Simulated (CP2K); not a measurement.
# BHBrCl (SMILES ClBBr) at HF-D4/ccGRB-D (core potential, admm exchange OPTX, admm type typed, hirshfeld iterated yes, ngrids 5)

Aim: the energy difference between two shapes of BHBrCl at HF-D4/ccGRB-D (core potential, admm exchange OPTX, admm type typed, hirshfeld iterated yes, ngrids 5), from 2 runs. 

The calculation is run with CP2K 2026.2.

3 further runs of the same task are left out: 3 set aside as unsound or not needed.

## Step 1: Starting point

BHBrCl: 4 atoms, total charge 0, spin state singlet. As SMILES, `ClBBr`. Geometry: relaxed at PBE0-D4/def2-TZVP.

Bond lengths: Cl1–B2 1.730 Å, B2–Br3 1.896 Å, B2–H4 1.186 Å. Angles: Cl1–B2–Br3 121.0°, Cl1–B2–H4 120.0°, Br3–B2–H4 119.0°.

## Step 2: Energy and one-electron properties at HF-D4/ccGRB-D (core potential, admm exchange OPTX, admm type typed, hirshfeld iterated yes, ngrids 5)

The input, qs.inp:

```
&GLOBAL
   PROJECT_NAME qs
   RUN_TYPE ENERGY_FORCE
   PRINT_LEVEL MEDIUM
&END GLOBAL

&FORCE_EVAL
   METHOD QS
   &DFT
      BASIS_SET_FILE_NAME BASIS_ccGRB_UZH
      BASIS_SET_FILE_NAME BASIS_ADMM_UZH
      POTENTIAL_FILE_NAME POTENTIAL_UZH
      CHARGE 0
      MULTIPLICITY 1
      &QS
         METHOD GPW
         EPS_DEFAULT 1.0E-10
      &END QS
      ! real-space grids
      &MGRID
         CUTOFF 280
         REL_CUTOFF 60
         NGRIDS 5
      &END MGRID
      ! cluster boundary conditions
      &POISSON
         PERIODIC NONE
         POISSON_SOLVER MT
         &MT
            ALPHA 7
            REL_CUTOFF 1.5
         &END MT
      &END POISSON
      &SCF
         SCF_GUESS ATOMIC
         EPS_SCF 1.0E-06
         MAX_SCF 80
         ADDED_MOS 10
         &DIAGONALIZATION
            ALGORITHM STANDARD
         &END DIAGONALIZATION
         &MIXING
            METHOD DIRECT_P_MIXING
            ALPHA 0.4
         &END MIXING
      &END SCF
      &XC
         &XC_FUNCTIONAL NONE
         &END XC_FUNCTIONAL
         ! exact exchange
         &HF
            FRACTION 1
            &SCREENING
               EPS_SCHWARZ 1.0E-09
               SCREEN_ON_INITIAL_P F
            &END SCREENING
            &INTERACTION_POTENTIAL
               POTENTIAL_TYPE COULOMB
            &END INTERACTION_POTENTIAL
            &MEMORY
               MAX_MEMORY 1050
            &END MEMORY
         &END HF
         &VDW_POTENTIAL
            POTENTIAL_TYPE PAIR_POTENTIAL
            &PAIR_POTENTIAL
               TYPE DFTD4
               REFERENCE_FUNCTIONAL HF
            &END PAIR_POTENTIAL
         &END VDW_POTENTIAL
      &END XC
      &AUXILIARY_DENSITY_MATRIX_METHOD
         METHOD BASIS_PROJECTION
         ADMM_PURIFICATION_METHOD NONE
         EXCH_CORRECTION_FUNC OPTX
      &END AUXILIARY_DENSITY_MATRIX_METHOD
      &LOCALIZE
         METHOD JACOBI
         OPERATOR BERRY
         EPS_LOCALIZATION 1.0E-5
         &PRINT
            &WANNIER_CENTERS
               IONS+CENTERS T
               FILENAME =centres.xyz
            &END WANNIER_CENTERS
            &WANNIER_SPREADS
               FILENAME =spreads.txt
            &END WANNIER_SPREADS
         &END PRINT
      &END LOCALIZE
      ! extra output
      &PRINT
         &MOMENTS
            PERIODIC F
            REFERENCE COM
            MAX_MOMENT 2
         &END MOMENTS
         &MO ON
            ENERGIES T
            OCCUPATION_NUMBERS T
            NDIGITS 6
            &EACH
               QS_SCF 0
            &END EACH
            ADD_LAST NUMERIC
         &END MO
         &LOWDIN ON
         &END LOWDIN
         &HIRSHFELD ON
            SELF_CONSISTENT T
            SHAPE_FUNCTION DENSITY
         &END HIRSHFELD
         &VORONOI ON
            FILENAME =voronoi.txt
         &END VORONOI
         &E_DENSITY_CUBE
            STRIDE 2 2 2
         &END E_DENSITY_CUBE
         &ELF_CUBE
            STRIDE 2 2 2
         &END ELF_CUBE
         &V_HARTREE_CUBE
            STRIDE 2 2 2
         &END V_HARTREE_CUBE
         &OVERLAP_CONDITION ON
         &END OVERLAP_CONDITION
      &END PRINT
   &END DFT
   ! structure
   &SUBSYS
      ! vacuum box
      &CELL
         ABC [angstrom] 12.3 10.9 10.7
         PERIODIC NONE
      &END CELL
      &COORD
         Cl     4.594800     4.684250     5.562400
         B      6.166200     5.356550     5.296900
         Br     7.705200     4.585450     6.091000
         H      6.292800     6.314550     4.609000
      &END COORD
      &KIND Cl
         BASIS_SET ORB ccGRB-D-q7
         BASIS_SET AUX_FIT admm-dzp-q7
         POTENTIAL GTH-SCAN-q7
      &END KIND
      &KIND B
         BASIS_SET ORB ccGRB-D-q3
         BASIS_SET AUX_FIT admm-dzp-q3
         POTENTIAL GTH-SCAN-q3
      &END KIND
      &KIND Br
         BASIS_SET ORB ccGRB-D-q7
         BASIS_SET AUX_FIT admm-dzp-q7
         POTENTIAL GTH-SCAN-q7
      &END KIND
      &KIND H
         BASIS_SET ORB ccGRB-D-q1
         BASIS_SET AUX_FIT admm-dzp-q1
         POTENTIAL GTH-SCAN-q1
      &END KIND
   &END SUBSYS
   ! extra output
   &PRINT
      &FORCES ON
      &END FORCES
   &END PRINT
&END FORCE_EVAL
```

Command:

```console
$ OMP_NUM_THREADS=1 cp2k.psmp -i qs.inp > qs.out 2>&1
```

The program printed:

```text
CP2K| version string:                                       CP2K version 2026.2
[...]
 GLOBAL| Method name                                                        CP2K
[...]
 GLOBAL| Run type                                                   ENERGY_FORCE
[...]
 DFT| Spin restricted Kohn-Sham (RKS) calculation                            RKS
 DFT| Multiplicity                                                             1
[...]
 DFT| Charge                                                                   0
[...]
 QS| Method:                                                                 GPW
[...]
 QS| Density cutoff [a.u.]:                                                140.0
[...]
 QS| Relative density cutoff [a.u.]:                                        30.0
[...]
                             - Atoms:                                          4
[...]
                             - Spherical basis functions:                     44
[...]
 Number of electrons:                                                         18
[...]
     1 P_Mix/Diag. 0.40E+00    2.3     1.16072993       -30.5133394888 -3.05E+01
[...]
    16 DIIS/Diag.  0.65E-06    1.3     0.00000065       -31.2896004432 -1.14E-11
  *** SCF run converged in    16 steps ***
[...]
  Overlap energy of the core charge distribution:               0.00000149550009
  Self energy of the core charge distribution:                -69.77114710783688
  Core Hamiltonian energy:                                     16.26881759148979
  Hartree energy:                                              28.52085107090590
  Exchange-correlation energy:                                 -0.01525304237105
  Hartree-Fock Exchange energy:                                -6.28166727654378
  Dispersion energy:                                           -0.01120317431890
  Total energy:                                               -31.28960044317483
[...]
                     Mulliken Population Analysis
 #  Atom  Element  Kind  Atomic population                           Net charge
       1     Cl       1          7.086248                             -0.086248
       2     B        2          3.010514                             -0.010514
       3     Br       3          7.112073                             -0.112073
       4     H        4          0.791165                              0.208835
 # Total charge                             18.000000                 -0.000000
[...]
  Dipole moment [Debye]
    X=  0.1327608E-01 Y=  0.5662307E+00 Z= -0.4158884E+00  Total=      0.7026781
  Quadrupole moment [Debye*Angstrom]
[...]
 ENERGY| Total FORCE_EVAL ( QS ) energy [hartree]            -31.289600443175793
 FORCES| Atomic forces [hartree/bohr]
 FORCES|   Atom     x               y               z               |f|
 FORCES|      1 -2.40720334E-02 -1.16982713E-02  5.04468149E-03   2.72352925E-02
 FORCES|      2  6.18329100E-03  9.98689046E-03 -6.45175226E-03   1.34013498E-02
 FORCES|      3  1.62118364E-02 -9.46290292E-03  9.38030293E-03   2.09847625E-02
 FORCES|      4  1.63087265E-03  1.11764251E-02 -8.01138182E-03   1.38475436E-02
 FORCES| Sum    -4.60333525E-05  2.14133899E-06 -3.81496589E-05
 FORCES| Total atomic force                                       5.98251732E-05
[...]
```

It also wrote spreads.txt:

```text
9
1_0
     1      3.22115807      3.06764767
     2      3.77364097      3.57598491
     3      2.74175204      2.63384449
     4      2.73466382      2.62917051
     5      3.41568135      3.25307991
     6      3.07481527      2.94223818
     7      3.62182817      3.43120637
     8      4.46873228      4.16631754
     9      4.06338961      3.81781065
 Total    31.1156615689   29.5173002416
```

Wall time 27 s (1 thread of Arm Neoverse V1, shared host); peak memory 0.92 GiB.

Atomic charges (e):

```csv
atom,Mulliken,Löwdin,Hirshfeld
Cl1,-0.086,+0.472,-0.171
B2,-0.011,-0.777,+0.490
Br3,-0.112,+0.284,-0.143
H4,+0.209,+0.021,-0.175
```

## Step 3: The distorted shape, same level

The input, gas.inp:

```
&global
   project_name gas
   run_type ENERGY_FORCE
   print_level MEDIUM
&end global

&force_eval
   method Quickstep
   &dft
      basis_set_file_name BASIS_ccGRB_UZH
      basis_set_file_name BASIS_ADMM_UZH
      potential_file_name POTENTIAL_UZH
      charge 0
      multiplicity 1
      &qs
         method GPW
         eps_default 1.0E-10
      &end qs
      &mgrid
         cutoff 280
         rel_cutoff 60
         ngrids 5
      &end mgrid
      &poisson
         periodic NONE
         poisson_solver MT
         &mt
            alpha 7
            rel_cutoff 1.5
         &end mt
      &end poisson
      &scf
         scf_guess ATOMIC
         eps_scf 1.0E-06
         max_scf 80
         added_mos 10
         &diagonalization
            algorithm STANDARD
         &end diagonalization
         &mixing
            method DIRECT_P_MIXING
            alpha 0.4
         &end mixing
      &end scf
      &xc
         &xc_functional NONE
         &end xc_functional
         &hf
            fraction 1
            &screening
               eps_schwarz 1.0E-09
               screen_on_initial_p F
            &end screening
            &interaction_potential
               potential_type COULOMB
            &end interaction_potential
            &memory
               max_memory 1050
            &end memory
         &end hf
         &vdw_potential
            potential_type PAIR_POTENTIAL
            &pair_potential
               type DFTD4
               reference_functional HF
            &end pair_potential
         &end vdw_potential
      &end xc
      &auxiliary_density_matrix_method
         method BASIS_PROJECTION
         admm_purification_method NONE
         exch_correction_func OPTX
      &end auxiliary_density_matrix_method
      &localize
         method JACOBI
         operator BERRY
         eps_localization 1.0E-5
         &print
            &wannier_centers
               ions+centers T
               filename =centres.xyz
            &end wannier_centers
            &wannier_spreads
               filename =spreads.txt
            &end wannier_spreads
         &end print
      &end localize
      &print
         &moments
            periodic F
            reference COM
            max_moment 2
         &end moments
         &mo ON
            energies T
            occupation_numbers T
            ndigits 6
            &each
               qs_scf 0
            &end each
            add_last NUMERIC
         &end mo
         &lowdin ON
         &end lowdin
         &hirshfeld ON
            self_consistent T
            shape_function DENSITY
         &end hirshfeld
         &voronoi ON
            filename =voronoi.txt
         &end voronoi
         &e_density_cube
            stride 2 2 2
         &end e_density_cube
         &elf_cube
            stride 2 2 2
         &end elf_cube
         &v_hartree_cube
            stride 2 2 2
         &end v_hartree_cube
         &overlap_condition ON
         &end overlap_condition
      &end print
   &end dft
   &subsys
      &cell
         abc [angstrom] 12.3 11.1 10.8
         periodic NONE
      &end cell
      &coord
         Cl     4.617078     4.605668     5.480422
         B      5.965423     5.549155     5.027925
         Br     7.682922     4.736076     6.183993
         H      6.299016     6.494331     4.616007
      &end coord
      &kind Cl
         basis_set ORB ccGRB-D-q7
         basis_set AUX_FIT admm-dzp-q7
         potential GTH-SCAN-q7
      &end kind
      &kind B
         basis_set ORB ccGRB-D-q3
         basis_set AUX_FIT admm-dzp-q3
         potential GTH-SCAN-q3
      &end kind
      &kind Br
         basis_set ORB ccGRB-D-q7
         basis_set AUX_FIT admm-dzp-q7
         potential GTH-SCAN-q7
      &end kind
      &kind H
         basis_set ORB ccGRB-D-q1
         basis_set AUX_FIT admm-dzp-q1
         potential GTH-SCAN-q1
      &end kind
   &end subsys
   &print
      &forces ON
      &end forces
   &end print
&end force_eval
```

Command:

```console
$ OMP_NUM_THREADS=1 cp2k.psmp -i gas.inp > gas.out 2>&1
```

The program printed:

```text
CP2K| version string:                                       CP2K version 2026.2
[...]
 GLOBAL| Method name                                                        CP2K
[...]
 GLOBAL| Run type                                                   ENERGY_FORCE
[...]
 DFT| Spin restricted Kohn-Sham (RKS) calculation                            RKS
 DFT| Multiplicity                                                             1
[...]
 DFT| Charge                                                                   0
[...]
 QS| Method:                                                                 GPW
[...]
 QS| Density cutoff [a.u.]:                                                140.0
[...]
 QS| Relative density cutoff [a.u.]:                                        30.0
[...]
                             - Atoms:                                          4
[...]
                             - Spherical basis functions:                     44
[...]
 Number of electrons:                                                         18
[...]
     1 P_Mix/Diag. 0.40E+00    2.4     0.94269137       -30.3805163149 -3.04E+01
[...]
    17 DIIS/Diag.  0.38E-06    1.4     0.00000065       -31.2519103564 -8.22E-12
  *** SCF run converged in    17 steps ***
[...]
  Overlap energy of the core charge distribution:               0.00001110431445
  Self energy of the core charge distribution:                -69.77114710783688
  Core Hamiltonian energy:                                     16.15774209945033
  Hartree energy:                                              28.63391720495557
  Exchange-correlation energy:                                 -0.01020841888531
  Hartree-Fock Exchange energy:                                -6.25115896040728
  Dispersion energy:                                           -0.01106627799747
  Total energy:                                               -31.25191035640658
[...]
                     Mulliken Population Analysis
 #  Atom  Element  Kind  Atomic population                           Net charge
       1     Cl       1          7.016653                             -0.016653
       2     B        2          2.886987                              0.113013
       3     Br       3          7.381527                             -0.381527
       4     H        4          0.714834                              0.285166
 # Total charge                             18.000000                  0.000000
[...]
  Dipole moment [Debye]
    X= -0.2090165E+01 Y=  0.1192548E+01 Z= -0.1714996E+01  Total=      2.9550242
  Quadrupole moment [Debye*Angstrom]
[...]
 ENERGY| Total FORCE_EVAL ( QS ) energy [hartree]            -31.251910356407251
 FORCES| Atomic forces [hartree/bohr]
 FORCES|   Atom     x               y               z               |f|
 FORCES|      1 -2.96536891E-02 -4.92196880E-03 -1.01739232E-02   3.17344571E-02
 FORCES|      2  4.33435835E-02 -8.69338029E-02  8.46717533E-02   1.28862167E-01
 FORCES|      3 -2.57921617E-02  1.67014909E-02 -2.66911844E-02   4.07012866E-02
 FORCES|      4  1.21110009E-02  7.51718917E-02 -4.77945046E-02   8.98988560E-02
 FORCES| Sum     8.73359534E-06  1.76108713E-05  1.21410695E-05
 FORCES| Total atomic force                                       2.31046325E-05
[...]
```

Run time: 30 s. Hardware: 1 thread of Arm Neoverse V1, shared host; peak memory 1 GiB.

Atomic charges (e):

```csv
atom,Mulliken,Löwdin,Hirshfeld
Cl1,-0.017,+0.555,-0.139
B2,+0.113,-0.478,+0.624
Br3,-0.382,-0.086,-0.312
H4,+0.285,+0.008,-0.174
```

## Step 4: Outcome

At HF-D4/ccGRB-D (core potential, admm exchange OPTX, admm type typed, hirshfeld iterated yes, ngrids 5):

| quantity | value |
| --- | --- |
| first shape: total energy | -31.28960 Eh |
| first shape: dipole moment | 0.70 D |
| first shape: HOMO energy | -11.69 eV |
| first shape: LUMO energy | 1.38 eV |
| first shape: HOMO–LUMO gap | 13.07 eV |
| first shape: dispersion energy | -29.41 kJ/mol |
| first shape: largest force on an atom | 1.400 eV/Å |
| distorted shape: total energy | -31.25191 Eh |
| distorted shape: dipole moment | 2.96 D |
| distorted shape: HOMO energy | -10.78 eV |
| distorted shape: LUMO energy | 0.60 eV |
| distorted shape: HOMO–LUMO gap | 11.38 eV |
| distorted shape: dispersion energy | -29.05 kJ/mol |
| distorted shape: largest force on an atom | 6.626 eV/Å |
| energy change with the atoms displaced | 1.026 eV |

In words: With the atoms displaced the energy rises by 1.03 eV (24 kcal/mol). The first shape isn't relaxed at this level, so the change isn't measured from a minimum. The largest force (first shape) is 1.40 eV/Å: the shape isn't a stationary point for this species at this level.
